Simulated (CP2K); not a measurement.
# A workflow on C2H3InS (SMILES C1=[CH][InH][S]1)

Aim: a structure relaxation (GFN2-xTB), then the harmonic vibrations of C2H3InS. 

The calculation is run with CP2K 2026.2.

4 further runs of the same task are left out: 1 that didn't finish, 3 set aside as unsound or not needed.

## (1) The structure to begin with

The species is C2H3InS (7 atoms), meant as a singlet with charge 0. SMILES: `C1=[CH][InH][S]1`. The shape comes from GFN2-xTB, which is rough for such elements, and wasn't checked as a minimum. The run starts from this shape.

Bond lengths: C1–C2 1.331 Å, C2–In3 2.232 Å, C1–S4 1.747 Å, In3–S4 2.522 Å, C1–H5 1.080 Å, C2–H6 1.082 Å, In3–H7 1.814 Å. Angles: C1–C2–In3 93.4°, C2–C1–S4 122.7°, C2–In3–S4 69.1°, C1–S4–In3 74.8°, C1–C2–H6 125.1°, In3–C2–H6 141.5°, C2–C1–H5 124.4°, S4–C1–H5 113.0°, C2–In3–H7 154.4°, S4–In3–H7 136.4°.

## (2) A structure relaxation at GFN2-xTB (run 1)

molecule.pdb

```
HETATM    1 C    MOL A   1      -0.920   0.569  -0.356  1.00  0.00           C
HETATM    2 C    MOL A   1      -0.069   0.728   0.655  1.00  0.00           C
HETATM    3 In   MOL A   1       1.142  -1.060   0.090  1.00  0.00          IN
HETATM    4 S    MOL A   1      -0.779  -0.734  -1.511  1.00  0.00           S
HETATM    5 H    MOL A   1      -1.761   1.218  -0.553  1.00  0.00           H
HETATM    6 H    MOL A   1      -0.119   1.519   1.391  1.00  0.00           H
HETATM    7 H    MOL A   1       2.506  -2.240   0.284  1.00  0.00           H
END
```

job.inp

```
&GLOBAL
 PROJECT job
 RUN_TYPE GEO_OPT
 PRINT_LEVEL LOW
&END GLOBAL

&MOTION
 &GEO_OPT
  OPTIMIZER BFGS
  MAX_ITER 100
  MAX_FORCE 1.0E-04
  RMS_FORCE 6.7E-05
 &END GEO_OPT
 # extra output
 &PRINT
  &TRAJECTORY
   &EACH
    GEO_OPT 1
   &END EACH
  &END TRAJECTORY
  &FORCES ON
   &EACH
    GEO_OPT 1
   &END EACH
  &END FORCES
  &RESTART OFF
  &END RESTART
  &RESTART_HISTORY OFF
  &END RESTART_HISTORY
 &END PRINT
&END MOTION

&FORCE_EVAL
 METHOD QUICKSTEP
 &DFT
  &QS
   METHOD XTB
   EPS_DEFAULT 1.0E-10
   &XTB
    GFN_TYPE TBLITE
    &TBLITE
     METHOD GFN2
    &END TBLITE
    CHECK_ATOMIC_CHARGES F
   &END XTB
  &END QS
  # no periodic images
  &POISSON
   PERIODIC NONE
   POISSON_SOLVER ANALYTIC
  &END POISSON
  # SCF settings
  &SCF
   SCF_GUESS ATOMIC
   EPS_SCF 1.0E-07
   MAX_SCF 150
   ADDED_MOS 2
   &DIAGONALIZATION
    ALGORITHM STANDARD
   &END DIAGONALIZATION
   &MIXING
    METHOD DIRECT_P_MIXING
    ALPHA 0.4
   &END MIXING
   &SMEAR ON
    METHOD FERMI_DIRAC
    ELECTRONIC_TEMPERATURE [K] 300
   &END SMEAR
  &END SCF
  # extra output
  &PRINT
   &MOMENTS
    PERIODIC F
    REFERENCE COM
    MAX_MOMENT 1
   &END MOMENTS
   &MULLIKEN OFF
   &END MULLIKEN
   &HIRSHFELD OFF
   &END HIRSHFELD
  &END PRINT
 &END DFT
 # atoms, cell and kinds
 &SUBSYS
  &CELL
   ABC 20.3 19.8 18.9
   PERIODIC NONE
  &END CELL
  &TOPOLOGY
   COORD_FILE_NAME molecule.pdb
   COORD_FILE_FORMAT PDB
   CONN_FILE_FORMAT OFF
   &CENTER_COORDINATES
   &END CENTER_COORDINATES
  &END TOPOLOGY
 &END SUBSYS
&END FORCE_EVAL
```

Started as:

```sh
$ OMP_NUM_THREADS=1 cp2k.psmp job.inp > job.out
```

Log, shortened:

```text
CP2K| version string:                                       CP2K version 2026.2
[...]
 GLOBAL| Method name                                                        CP2K
[...]
 GLOBAL| Run type                                                        GEO_OPT
[...]
                             - Atoms:                                          7
[...]
                             - Spherical basis functions:                     29
[...]
 Number of electrons:                                                         20
[...]
  *** SCF run converged in    17 steps ***
[...]
 ENERGY| Total FORCE_EVAL ( QS ) energy [hartree]            -10.206648320397536
[...]
 OPT| Step number                                                              0
[...]
 OPT| Total energy [hartree]                                      -10.2066483204
[...]
 OPT| Step number                                                              1
[...]
 OPT| Total energy [hartree]                                      -10.2066493304
[...]
 OPT| Step number                                                              2
[...]
 OPT| Total energy [hartree]                                      -10.2066495016
[...]
 ***                    GEOMETRY OPTIMIZATION COMPLETED                      ***
[...]
  *** SCF run converged in     4 steps ***
[...]
  Fermi energy:                                                -0.32923758597033
[...]
 TB_DIPOLE| Moment [Debye]          0.93047875       0.76088162       1.68912765
 TB_DIPOLE| Derivative [a.u.]       0.00000000       0.00000000       0.00000000
 ENERGY| Total FORCE_EVAL ( QS ) energy [hartree]            -10.206649501582023
[...]
```

It took 0.28 s on 1 thread of Arm Neoverse V2, shared host.

Step by step:

| step | energy from the first frame kept (eV) | largest force (eV/Å) |
| --- | --- | --- |
| 1 | 0.0000 | 0.0160 |
| 2 | 0.0000 | 0.0018 |
| 3 | 0.0000 | 0.0018 |

After the run. Bond lengths: C1–C2 1.330 Å, C2–In3 2.233 Å, C1–S4 1.747 Å, In3–S4 2.523 Å, C1–H5 1.081 Å, C2–H6 1.081 Å, In3–H7 1.814 Å. Angles: C1–C2–In3 93.4°, C2–C1–S4 122.7°, C2–In3–S4 69.1°, C1–S4–In3 74.8°, C1–C2–H6 125.2°, In3–C2–H6 141.5°, C2–C1–H5 124.3°, S4–C1–H5 113.0°, C2–In3–H7 154.5°, S4–In3–H7 136.4°.

## (3) Vibrational wavenumbers at GFN2-xTB (run 2)

molecule.xyz

```xyz
7

C      8.857616    10.829213     9.153817
C      9.708008    10.988768    10.164531
In    10.920054     9.200435     9.600493
S      8.998414     9.526222     7.998773
H      8.016048    11.479303     8.957258
H      9.658803    11.779082    10.901116
H     12.283557     8.020476     9.794012
```

calc.py

```python
import numpy as np
from ase.io import read
from ase.calculators.cp2k import CP2K
from ase.vibrations import Vibrations
from ase.thermochemistry import IdealGasThermo

atoms = read("molecule.xyz")
atoms.set_cell([20.3, 19.8, 18.9])
atoms.center()
template = """
&FORCE_EVAL
  METHOD QS
  &DFT
    CHARGE 0
    MULTIPLICITY 1
    ! Quickstep
    &QS
      METHOD XTB
      EPS_DEFAULT 1.0E-10
      &XTB
        GFN_TYPE TBLITE
        &TBLITE
          METHOD GFN2
        &END TBLITE
        CHECK_ATOMIC_CHARGES F
      &END XTB
    &END QS
    &POISSON
      PERIODIC NONE
      POISSON_SOLVER ANALYTIC
    &END POISSON
    &SCF
      SCF_GUESS ATOMIC
      EPS_SCF 1.0E-08
      MAX_SCF 150
      ADDED_MOS 2
      &DIAGONALIZATION
        ALGORITHM STANDARD
      &END DIAGONALIZATION
      &MIXING
        METHOD DIRECT_P_MIXING
        ALPHA 0.4
      &END MIXING
      &SMEAR ON
        METHOD FERMI_DIRAC
        ELECTRONIC_TEMPERATURE [K] 300
      &END SMEAR
    &END SCF
    ! extra output
    &PRINT
      &MOMENTS
        PERIODIC F
        REFERENCE COM
        MAX_MOMENT 1
      &END MOMENTS
      &MULLIKEN OFF
      &END MULLIKEN
      &HIRSHFELD OFF
      &END HIRSHFELD
    &END PRINT
  &END DFT
  ! structure
  &SUBSYS
  &END SUBSYS
&END FORCE_EVAL
"""
calc = CP2K(command="cp2k.psmp -s", label="job", inp=template, basis_set=None, basis_set_file=None, potential_file=None, pseudo_potential=None, xc=None, cutoff=None, max_scf=None, charge=None, uks=False,
            force_eval_method=None, print_level="LOW", poisson_solver=None, stress_tensor=False)
atoms.calc = calc
energy = atoms.get_potential_energy()
print(f"energy {energy:.6f} eV")
vib = Vibrations(atoms, delta=0.02)
vib.run()
vib.summary()
modes = vib.get_energies()[-15:]
thermo = IdealGasThermo(vib_energies=modes, potentialenergy=energy, atoms=atoms, geometry="nonlinear", symmetrynumber=1, spin=0, ignore_imag_modes=True)
thermo.get_gibbs_energy(temperature=200, pressure=101325.0)
```

Started as:

```sh
$ OMP_NUM_THREADS=1 python calc.py
```

Log:

```text
energy -277.737057 eV
---------------------
  #    meV     cm^-1
---------------------
  0    1.6i     12.8i
  1    1.0i      7.7i
  2    0.7i      5.5i
  3    0.0i      0.0i
  4    0.0       0.1
  5    0.0       0.2
  6   23.1     186.3
  7   28.2     227.2
  8   37.4     301.4
  9   40.3     324.8
 10   43.2     348.6
 11   72.1     581.8
 12   78.0     628.7
 13   89.7     723.2
 14  100.7     812.2
 15  119.0     959.4
 16  139.3    1123.7
 17  151.7    1223.6
 18  189.4    1527.8
 19  372.8    3006.5
 20  376.6    3037.1
---------------------
Zero-point energy: 0.931 eV
Enthalpy components at T = 200.00 K:
===============================
Enthalpy components at T = 200.00 K:
===============================
E_pot               -277.737 eV
E_ZPE                  0.931 eV
Cv_trans (0->T)        0.026 eV
Cv_rot (0->T)          0.026 eV
Cv_vib (0->T)          0.031 eV
-------------------------------
U                   -276.724 eV
===============================
(C_v -> C_p)           0.017 eV
-------------------------------
H                   -276.707 eV
===============================

Entropy components at T = 200.00 K and P = 101325.0 Pa:
=================================================
{"":15s}{"S":13s}     {"T*S:13s}
S_trans (1 bar)    0.0017090 eV/K        0.342 eV
S_rot              0.0011113 eV/K        0.222 eV
S_elec             0.0000000 eV/K        0.000 eV
S_vib              0.0002292 eV/K        0.046 eV
S (1 bar -> P)    -0.0000011 eV/K       -0.000 eV
-------------------------------------------------
S                  0.0030484 eV/K        0.610 eV
=================================================

Free energy components at T = 200.00 K and P = 101325.0 Pa:
=======================
    H       -276.707 eV
 -T*S         -0.610 eV
-----------------------
    G       -277.316 eV
=======================
```

job.out, shortened:

```text
CP2K| version string:                                       CP2K version 2026.2
[...]
 GLOBAL| Method name                                                        CP2K
[...]
 GLOBAL| Run type                                                   ENERGY_FORCE
[...]
 *** WARNING in qs_kind_types.F:2330 :: Information provided in the input ***
 *** file regarding BASIS for KIND <C> will be ignored!                   ***
 *** WARNING in qs_kind_types.F:2330 :: Information provided in the input ***
 *** file regarding BASIS for KIND <In> will be ignored!                  ***
 *** WARNING in qs_kind_types.F:2330 :: Information provided in the input ***
 *** file regarding BASIS for KIND <S> will be ignored!                   ***
 *** WARNING in qs_kind_types.F:2330 :: Information provided in the input ***
 *** file regarding BASIS for KIND <H> will be ignored!                   ***
[...]
                             - Atoms:                                          7
[...]
                             - Spherical basis functions:                     29
[...]
 Number of electrons:                                                         20
[...]
  *** SCF run converged in    20 steps ***
[...]
 ENERGY| Total FORCE_EVAL ( QS ) energy [hartree]            -10.206649501588192
[...]
  Fermi energy:                                                -0.32964473755384
[...]
 TB_DIPOLE| Moment [Debye]          0.94351726       0.78334731       1.72775345
 TB_DIPOLE| Derivative [a.u.]       0.00000000       0.00000000       0.00000000
 ENERGY| Total FORCE_EVAL ( QS ) energy [hartree]            -10.206344556217759
[...]
  *** SCF run converged in    15 steps ***
[...]
```

Run time: 2 s. Hardware: 1 thread of Arm Neoverse V2, shared host.

## (4) Results

```
                                                               quantity             value
                               run 1, GFN2-xTB: total energy at the end      -10.20665 Eh
             run 1, GFN2-xTB: dipole moment (from atomic charges alone)            2.07 D
                            run 2, GFN2-xTB: lowest harmonic wavenumber          186 cm⁻¹
                           run 2, GFN2-xTB: highest harmonic wavenumber         3037 cm⁻¹
                                     run 2, GFN2-xTB: zero-point energy       89.8 kJ/mol
run 2, GFN2-xTB: ideal-gas entropy at 200 K (symmetry number 1 as used)  70.3 cal/(mol K)
```

**Reading.** The dipole (run 1, GFN2-xTB) comes from point charges on the atoms alone, without atomic dipoles, so it is partial. The optimisation (run 1, GFN2-xTB) took 2 steps and changed the energy by -0.000 eV. All 15 modes (run 2, GFN2-xTB) are real, so the shape is a minimum at this level.
